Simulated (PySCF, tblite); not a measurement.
# C₄H₁₂BBrSi: geometry, infrared bands and NMR shifts

What infrared bands and NMR shifts should C₄H₁₂BBrSi (`CB(C)CC[SiH2]Br`) show?

The runs use tblite 0.8.0 and PySCF 2.14.0, with density-fitted response routines of our own; the level of theory stands in each step. All values are computed, except where a source is named. Atoms count from 0, in the outputs and in this text.

## (1) Starting geometry

19 atoms, charge 0, multiplicity 1; geometry from: force field or distance geometry start.

Bonds of the start (Å): C0–B1 1.61, B1–C2 1.59, B1–C3 1.57, C3–C4 1.50, C4–Si5 1.86, Si5–Br6 2.27, C0–H7 1.13, C0–H8 1.12, C0–H9 1.09, C2–H10 1.10, C2–H11 1.10, C2–H12 1.12, C3–H13 1.14, C3–H14 1.10, C4–H15 1.10, C4–H16 1.11, Si5–H17 1.46, Si5–H18 1.47.

## (2) Geometry optimisation with GFN2-xTB

The job: settings as JSON, then the geometry in Å.

```
{"job": {"kind": "relax", "xc": "GFN2-xTB", "basis": "xTB"}, "charge": 0, "multiplicity": 1}
C     -1.400800    -0.599800     1.517800
B     -0.864000     0.124800     0.188200
C     -1.978100     0.927400    -0.603900
C      0.118000    -0.717100    -0.702900
C      1.374000     0.011700    -1.073600
Si     2.373400     0.542300     0.403000
Br     3.711700    -1.235700     0.854800
H     -2.461800    -0.266700     1.728000
H     -1.362000    -1.699900     1.327100
H     -0.829600    -0.313100     2.397100
H     -2.689100     1.436500     0.068100
H     -1.484300     1.647200    -1.273600
H     -2.494300     0.145900    -1.226600
H      0.395900    -1.688200    -0.179300
H     -0.414100    -0.962400    -1.635300
H      2.022800    -0.690500    -1.627500
H      1.176300     0.860100    -1.765800
H      3.242100     1.652800     0.008400
H      1.554100     0.833900     1.588700
```

Command:

```sh
$ OMP_NUM_THREADS=1 python probes_run.py task.json out
```

This one command runs all jobs of the session in turn.

What it wrote:

```text
step      E/eV     max force
  0    -591.42713    2.512
  1    -591.64471    1.794
  2    -591.80918    0.820
  3    -591.85549    0.520
  4    -591.89540    0.505
  5    -591.92576    0.531
  6    -591.96853    0.563
  7    -592.00199    0.457
  8    -592.02604    0.409
  9    -592.04069    0.291
 10    -592.05311    0.395
 11    -592.06592    0.469
 12    -592.08023    0.378
 13    -592.09388    0.274
 14    -592.10480    0.225
 15    -592.11348    0.236
 16    -592.12080    0.210
 17    -592.12667    0.144
 18    -592.13110    0.120
 19    -592.13472    0.177
 20    -592.13828    0.170
 21    -592.14205    0.165
 22    -592.14585    0.139
 23    -592.14953    0.120
 24    -592.15323    0.147
 25    -592.15688    0.151
 26    -592.15998    0.132
 27    -592.16237    0.098
 28    -592.16438    0.081
 29    -592.16638    0.109
 30    -592.16834    0.120
 31    -592.16989    0.090
 32    -592.17089    0.083
 33    -592.17166    0.086
 34    -592.17259    0.091
 35    -592.17380    0.088
 36    -592.17521    0.087
 37    -592.17657    0.076
 38    -592.17765    0.079
 39    -592.17844    0.075
 40    -592.17911    0.081
 41    -592.17979    0.080
 42    -592.18051    0.080
 43    -592.18120    0.083
 44    -592.18180    0.075
 45    -592.18236    0.054
 46    -592.18298    0.081
 47    -592.18362    0.084
 48    -592.18411    0.049
 49    -592.18441    0.037
 50    -592.18467    0.045
 51    -592.18506    0.068
 52    -592.18560    0.080
 53    -592.18614    0.052
 54    -592.18656    0.049
 55    -592.18699    0.057
 56    -592.18770    0.104
 57    -592.18896    0.151
 58    -592.19078    0.151
 59    -592.19272    0.134
 60    -592.19469    0.131
 61    -592.19691    0.126
 62    -592.19951    0.196
 63    -592.20236    0.201
 64    -592.20408    0.103
 65    -592.20540    0.196
 66    -592.20706    0.093
 67    -592.20808    0.074
 68    -592.21087    0.091
 69    -592.21263    0.075
 70    -592.21402    0.067
 71    -592.21464    0.073
 72    -592.21556    0.082
 73    -592.21678    0.078
 74    -592.21831    0.106
 75    -592.21949    0.084
 76    -592.22073    0.079
 77    -592.22179    0.092
 78    -592.22304    0.099
 79    -592.22430    0.077
 80    -592.22493    0.052
 81    -592.22528    0.044
 82    -592.22554    0.044
 83    -592.22588    0.062
 84    -592.22631    0.058
 85    -592.22687    0.051
 86    -592.22717    0.035
 87    -592.22734    0.030
 88    -592.22746    0.030
 89    -592.22759    0.030
 90    -592.22772    0.030
 91    -592.22786    0.022
 92    -592.22800    0.024
 93    -592.22814    0.032
 94    -592.22833    0.042
 95    -592.22860    0.047
 96    -592.22888    0.037
 97    -592.22910    0.030
 98    -592.22925    0.029
 99    -592.22938    0.031
100    -592.22953    0.030
101    -592.22973    0.026
102    -592.22990    0.024
103    -592.23004    0.036
104    -592.23019    0.030
105    -592.23034    0.025
106    -592.23051    0.031
107    -592.23073    0.037
108    -592.23103    0.046
109    -592.23136    0.042
110    -592.23164    0.051
111    -592.23187    0.042
112    -592.23209    0.042
113    -592.23236    0.045
114    -592.23265    0.030
115    -592.23285    0.029
116    -592.23299    0.031
117    -592.23317    0.038
118    -592.23344    0.039
119    -592.23373    0.032
120    -592.23394    0.032
121    -592.23406    0.023
122    -592.23415    0.023
123    -592.23424    0.027
124    -592.23438    0.034
125    -592.23453    0.031
126    -592.23476    0.036
127    -592.23503    0.039
128    -592.23533    0.037
129    -592.23555    0.031
130    -592.23570    0.024
131    -592.23582    0.023
132    -592.23597    0.029
133    -592.23612    0.037
134    -592.23621    0.038
135    -592.23638    0.023
136    -592.23646    0.016
137    -592.23650    0.012
138    -592.23653    0.010
139    -592.23655    0.009
```

Along the way: (not every step is listed)

```
step  energy from step 0 (eV)  largest force (eV/Å)
   0                   0.0000                2.5120
   1                  -0.2176                1.7940
   2                  -0.3820                0.8201
   3                  -0.4284                0.5199
   4                  -0.4683                0.5049
   5                  -0.4986                0.5308
   6                  -0.5414                0.5630
   7                  -0.5749                0.4566
   8                  -0.5989                0.4094
  20                  -0.7111                0.1697
  32                  -0.7438                0.0835
  44                  -0.7547                0.0748
  56                  -0.7606                0.1042
  68                  -0.7837                0.0910
  80                  -0.7978                0.0522
  92                  -0.8009                0.0242
 104                  -0.8031                0.0298
 116                  -0.8059                0.0306
 128                  -0.8082                0.0365
 134                  -0.8091                0.0382
 135                  -0.8093                0.0233
 136                  -0.8093                0.0157
 137                  -0.8094                0.0124
 138                  -0.8094                0.0105
 139                  -0.8094                0.0088
```

Close pairs (by a distance rule), those that changed most:

```
   bond  before (Å)  after (Å)  change (Å)
Si5–Br6       2.271      2.221      -0.049
  C0–H7       1.132      1.088      -0.044
 C3–H13       1.138      1.094      -0.044
  C3–C4       1.499      1.539      +0.040
 C2–H12       1.125      1.091      -0.034
  C0–B1       1.607      1.574      -0.033
 C4–Si5       1.860      1.891      +0.030
  C0–H8       1.117      1.089      -0.028
```

The end geometry stands in the next job.

## (3) Vibrational analysis with GFN2-xTB

The job: settings as JSON, then the geometry in Å.

```
{"job": {"kind": "ir", "xc": "GFN2-xTB", "basis": "xTB"}, "charge": 0, "multiplicity": 1}
C     -1.424944    -0.923566     1.412681
B     -0.983936    -0.265591     0.052927
C     -1.680136     1.058983    -0.445629
C      0.166234    -0.958413    -0.796102
C      1.309645    -0.012291    -1.203802
Si     2.131164     0.821489     0.281084
Br     2.779364    -0.759927     1.700158
H     -2.306714    -0.478693     1.867946
H     -1.605505    -1.991782     1.301167
H     -0.611882    -0.847880     2.136525
H     -1.666817     1.830313     0.324056
H     -1.260962     1.488434    -1.353097
H     -2.735091     0.862100    -0.639446
H      0.597776    -1.813152    -0.267912
H     -0.277321    -1.363955    -1.712894
H      2.056151    -0.571878    -1.775883
H      0.927947     0.761092    -1.872702
H      3.356102     1.526333    -0.077787
H      1.219118     1.647633     1.061248
```

What it wrote:

```text
mode    cm-1     km/mol
  1      20.1      2.33
  2      31.7      2.19
  3      64.7      0.50
  4      84.6      5.45
  5     100.9      3.06
  6     105.6      1.70
  7     219.5      1.84
  8     267.1      4.91
  9     288.3      0.07
 10     306.5      0.12
 11     406.8      7.21
 12     418.1     15.75
 13     486.7     75.53
 14     599.2     12.26
 15     665.9      7.48
 16     673.7     62.37
 17     716.8      0.79
 18     738.0    206.15
 19     752.7    175.10
 20     776.3    225.41
 21     831.2    173.82
 22     859.8      8.62
 23     869.5     47.38
 24     898.2    134.34
 25    1047.2     11.91
 26    1066.2      1.35
 27    1126.0     10.66
 28    1156.4    128.23
 29    1184.7    172.71
 30    1289.6      7.53
 31    1322.9     13.21
 32    1387.2     47.12
 33    1392.5     24.31
 34    1473.5      0.68
 35    1481.5      1.72
 36    1489.7      1.55
 37    1490.6      0.64
 38    1495.0      2.85
 39    1500.8      5.83
 40    2305.1    361.92
 41    2323.5    150.39
 42    2925.1     50.09
 43    2934.1     38.11
 44    2968.9     33.09
 45    2974.7     40.02
 46    2990.6     11.51
 47    2995.3     46.79
 48    3011.4     21.92
 49    3020.6     25.75
 50    3027.6     29.74
 51    3035.0     44.42
```

The strongest bands and the atoms that carry them (share of the mass-weighted mode):

```
cm⁻¹  km/mol                                   atoms
 738   206.2  H18 25 %, H14 14 %, H17 12 %, H13 10 %
 753   175.1   C4 29 %, Si5 20 %, H18 15 %, H17 12 %
 776   225.4            H17 41 %, H18 36 %, Si5 12 %
 831   173.8             H16 14 %, C4 13 %, H15 11 %
 898   134.3              B1 21 %, H10 12 %, C3 10 %
1185   172.7                                 B1 52 %
2305   361.9                      H17 76 %, H18 20 %
2324   150.4                      H18 77 %, H17 21 %
```

## (4) NMR shieldings: PBE0/pcSseg-1

Settings changed since step 3:

```diff
@@ -1,2 +1,2 @@
-{"job": {"kind": "ir", "xc": "GFN2-xTB", "basis": "xTB"}, "charge": 0, "multiplicity": 1}
+{"job": {"kind": "nmr", "xc": "PBE0", "basis": "pcSseg-1"}, "charge": 0, "multiplicity": 1}
 C     -1.424944    -0.923566     1.412681
```

With the program's defaults for keys left out, this is: GIAO PBE0/pcSseg-1 NMR shielding, non-relativistic, gas phase.

What it wrote:

```text
coarse grid: 69312 points
cycle   1  E = -3047.1620283509  dE = -8.180e-01  |g| = 8.447e-01  |ddm| = 3.849e+00
cycle   2  E = -3047.1545475810  dE =  7.481e-03  |g| = 6.349e-01  |ddm| = 1.001e+00
cycle   3  E = -3047.2378673067  dE = -8.332e-02  |g| = 1.452e-01  |ddm| = 6.591e-01
cycle   4  E = -3047.2431912736  dE = -5.324e-03  |g| = 3.157e-02  |ddm| = 1.577e-01
cycle   5  E = -3047.2433972720  dE = -2.060e-04  |g| = 8.989e-03  |ddm| = 3.640e-02
cycle   6  E = -3047.2434170451  dE = -1.977e-05  |g| = 1.195e-03  |ddm| = 8.621e-03
cycle   7  E = -3047.2434172492  dE = -2.041e-07  |g| = 3.825e-04  |ddm| = 1.588e-03
final grid: 145504 points
cycle   8  E = -3047.2435460554  dE = -1.263e-07  |g| = 4.415e-04  |ddm| = 3.071e-03
cycle   9  E = -3047.2435460492  dE =  6.198e-09  |g| = 4.939e-04  |ddm| = 9.647e-04
cycle  10  E = -3047.2435460938  dE = -4.463e-08  |g| = 3.584e-05  |ddm| = 4.746e-04
cycle  11  E = -3047.2435460941  dE = -3.092e-10  |g| = 1.002e-05  |ddm| = 4.446e-05
converged SCF energy = -3047.2435460941

GIAO shielding tensors (ppm)
atom      isotropic    diamagn.    paramagn.     s11        s22        s33       span
  0 C      168.704     253.076     -84.371    146.277    173.420    186.415     40.137
  1 B        8.754     188.601    -179.846    -49.862    -44.312    120.437    170.299
  2 C      173.402     253.361     -79.959    149.386    182.840    187.981     38.595
  3 C      162.379     251.892     -89.513    142.847    166.227    178.063     35.215
  4 C      174.383     252.788     -78.404    165.311    174.741    183.099     17.788
  5 Si     358.164     878.019    -519.855    293.143    380.973    400.376    107.233
  6 Br    2818.709    3125.756    -307.047   2711.293   2861.775   2883.060    171.767
  7 H       30.647      30.791      -0.145     26.682     29.327     35.931      9.249
  8 H       30.705      30.651       0.054     26.459     29.793     35.863      9.404
  9 H       30.588      31.680      -1.092     25.741     30.061     35.962     10.221
 10 H       30.792      31.321      -0.530     28.343     28.596     35.436      7.093
 11 H       30.571      32.733      -2.162     26.168     31.317     34.230      8.062
 12 H       30.954      29.822       1.132     26.580     28.861     37.422     10.842
 13 H       29.605      33.667      -4.062     26.120     30.305     32.391      6.272
 14 H       30.382      31.719      -1.337     25.809     28.084     37.255     11.446
 15 H       30.285      29.740       0.545     26.397     27.388     37.070     10.673
 16 H       30.438      32.177      -1.739     25.607     28.697     37.010     11.404
 17 H       26.464      27.543      -1.079     21.187     25.025     33.179     11.992
 18 H       26.935      29.804      -2.869     22.978     25.708     32.120      9.141
```

Run time: 41 s. Hardware: 1 thread of Arm Neoverse V1, shared host; peak memory 0.87 GiB.

The references, computed at this level on geometries of the same kind, shield at (ppm): ¹H TMS 31.72, ¹³C TMS 186.9, ²⁹Si TMS 349.2, ¹¹B BF3·OEt2 100.1, ⁷⁹Br HBr 2622. Their shielding less the atom's gives the shift. The references are single molecules in the gas phase. Atoms listed in one row are averaged.

```
                    atoms                              environment  σ (ppm)  δ (ppm)  δ scaled to CDCl3
                       C3                      sp3 CH2 bonded to B    162.4     24.5               22.0
                   C0, C2                methyl carbon bonded to B    171.1     15.9               13.6
                       C4                     sp3 CH2 bonded to Si    174.4     12.5               10.3
                 H17, H18    hydrogen on a silicon bonded to C, Br    26.70     5.02                  –
                 H13, H14       hydrogen on an sp3 CH2 bonded to B    29.99     1.72               1.73
                 H15, H16      hydrogen on an sp3 CH2 bonded to Si    30.36     1.36               1.38
H7, H8, H9, H10, H11, H12  hydrogen on a methyl carbon bonded to B    30.71     1.01               1.06
                       B1                      boron bonded to 3 C      8.8     91.3                  –
                      Si5             silicon bonded to C, Br, 2 H    358.2     -9.0                  –
                      Br6                     bromine bonded to Si     2819     -197                  –
```

The scaled column applies a straight-line fit of computed shieldings to shifts measured in CDCl3, with any fitted terms for Cl, Br or S neighbours (root-mean-square error 0.16 ppm for H, 1.9 ppm for C).

Charges from the same density, by scheme (e):

```
 atoms  Mulliken    IAO  Hirshfeld  ESP fit
C0, C2     -0.49  -0.58      -0.20    -0.70
    B1      0.37   0.34       0.21     0.68
    C3     -0.40  -0.40      -0.14    -0.41
    C4     -0.54  -0.53      -0.15    -0.02
   Si5      0.71   0.72       0.34     0.15
   Br6     -0.39  -0.28      -0.11    -0.16
```

Mayer bond orders: C0–B1 1.07, B1–C2 1.07, B1–C3 0.99, C3–C4 1.03, C4–Si5 0.94, Si5–Br6 0.91.

## (5) Outcome

| quantity | value |
| --- | --- |
| strongest single infrared mode (GFN2-xTB) | 2305 cm⁻¹, 362 km/mol |
| zero-point energy (GFN2-xTB) | 93.8 kcal/mol |
| ¹³C shifts against TMS (PBE0/pcSseg-1, means over atoms taken as alike) | 24.5, 15.9, 12.5 ppm |
| ¹H shifts against TMS (PBE0/pcSseg-1, means over atoms taken as alike) | 5.02, 1.72, 1.36, 1.01 ppm |
| ¹¹B shifts against BF3·OEt2 (PBE0/pcSseg-1) | 91.3 ppm |
| ²⁹Si shifts against TMS (PBE0/pcSseg-1) | -9.0 ppm |
| ⁷⁹Br shifts against HBr (PBE0/pcSseg-1) | -197 ppm |

**Reading.** The optimisation took 139 steps and gained 0.809 eV; among the close pairs (by a distance rule), Si5–Br6 changed most, from 2.271 to 2.221 Å. All 51 modes are real, so the xTB geometry is a minimum. The strongest single mode, at 2305 cm⁻¹, moves mainly H17. GFN2-xTB is a fitted tight-binding method: band positions and strengths are rough. Its intensities can rank the bands wrongly. Spin-orbit coupling is left out, which matters for shieldings and couplings at and beside the heavy atoms.
